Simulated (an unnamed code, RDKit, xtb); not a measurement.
# Isomers of C4H9AlSi, a sample narrowed down

Which of a sample of isomers of C4H9AlSi is the most stable in the gas at 298.15 K, and what are its properties? The sample is small against all isomers, and the most stable one of this formula need not be in it.

Plan: many cheap relaxations first (GFN2-xTB), then density-functional screening, relaxation at PBE-D3(BJ)/def2-SVP, vibrations (at GFN2-xTB) and a final energy. The numbers are computed, not measured.

### 1 Candidates

Isomers were taken from a list of plausible structures; this is a sample, not all of them. That gives 4 candidates.

| label | SMILES | spin |
| --- | --- | --- |
| c106 | C#C[C@@H]([SiH3])[AlH][CH3] | singlet |
| c538 | C#C[CH2][AlH][CH2][SiH3] | singlet |
| c918 | C#C[CH2][Al]([CH3])[SiH3] | singlet |
| c980 | C#[C][Al]([CH3])[CH2][SiH3] | singlet |

Candidates are built by distance geometry, with a force field where one applies, in up to four conformers (letters a to d).

Q: Predict the outcome of this search (final energies at CCSD(T)/def2-SVP + MP2/def2-TZVPP - MP2/def2-SVP).

| quantity | value |
| --- | --- |
| lowest structure found | C#[C][Al]([CH3])[CH2][SiH3], singlet |
| next finalist | [CH3][AlH]12[CH][C]1[CH]2[SiH3] ‡, singlet, 12.8 kcal/mol higher in G |
| share at equilibrium, among the finalists | 100.0 % |

The lowest structure found is `C#[C][Al]([CH3])[CH2][SiH3]`. Among the finalists first place is clear (12.8 kcal/mol); structures outside the list aren't covered. PBE-D3(BJ)/def2-SVP, HF/def2-SVP and MP2/def2-SVP already put its bonding pattern lowest among the structures in one piece. 7 minima inside the window were never screened. The search is not exhaustive (a finite list of starts, one conformer a finalist), so a lower isomer can't be ruled out. Only 4 drawn patterns were tried, so whole families of isomers are missing, and the result ranks this sample alone. The lowest isomer need not be the one that is made and kept in a bottle, which depends on barriers.

‡ marks the bonded skeleton alone, with all bonds drawn single: no Lewis structure was assigned that passes a check against the bond lengths.

One program was a development build of the unnamed code.
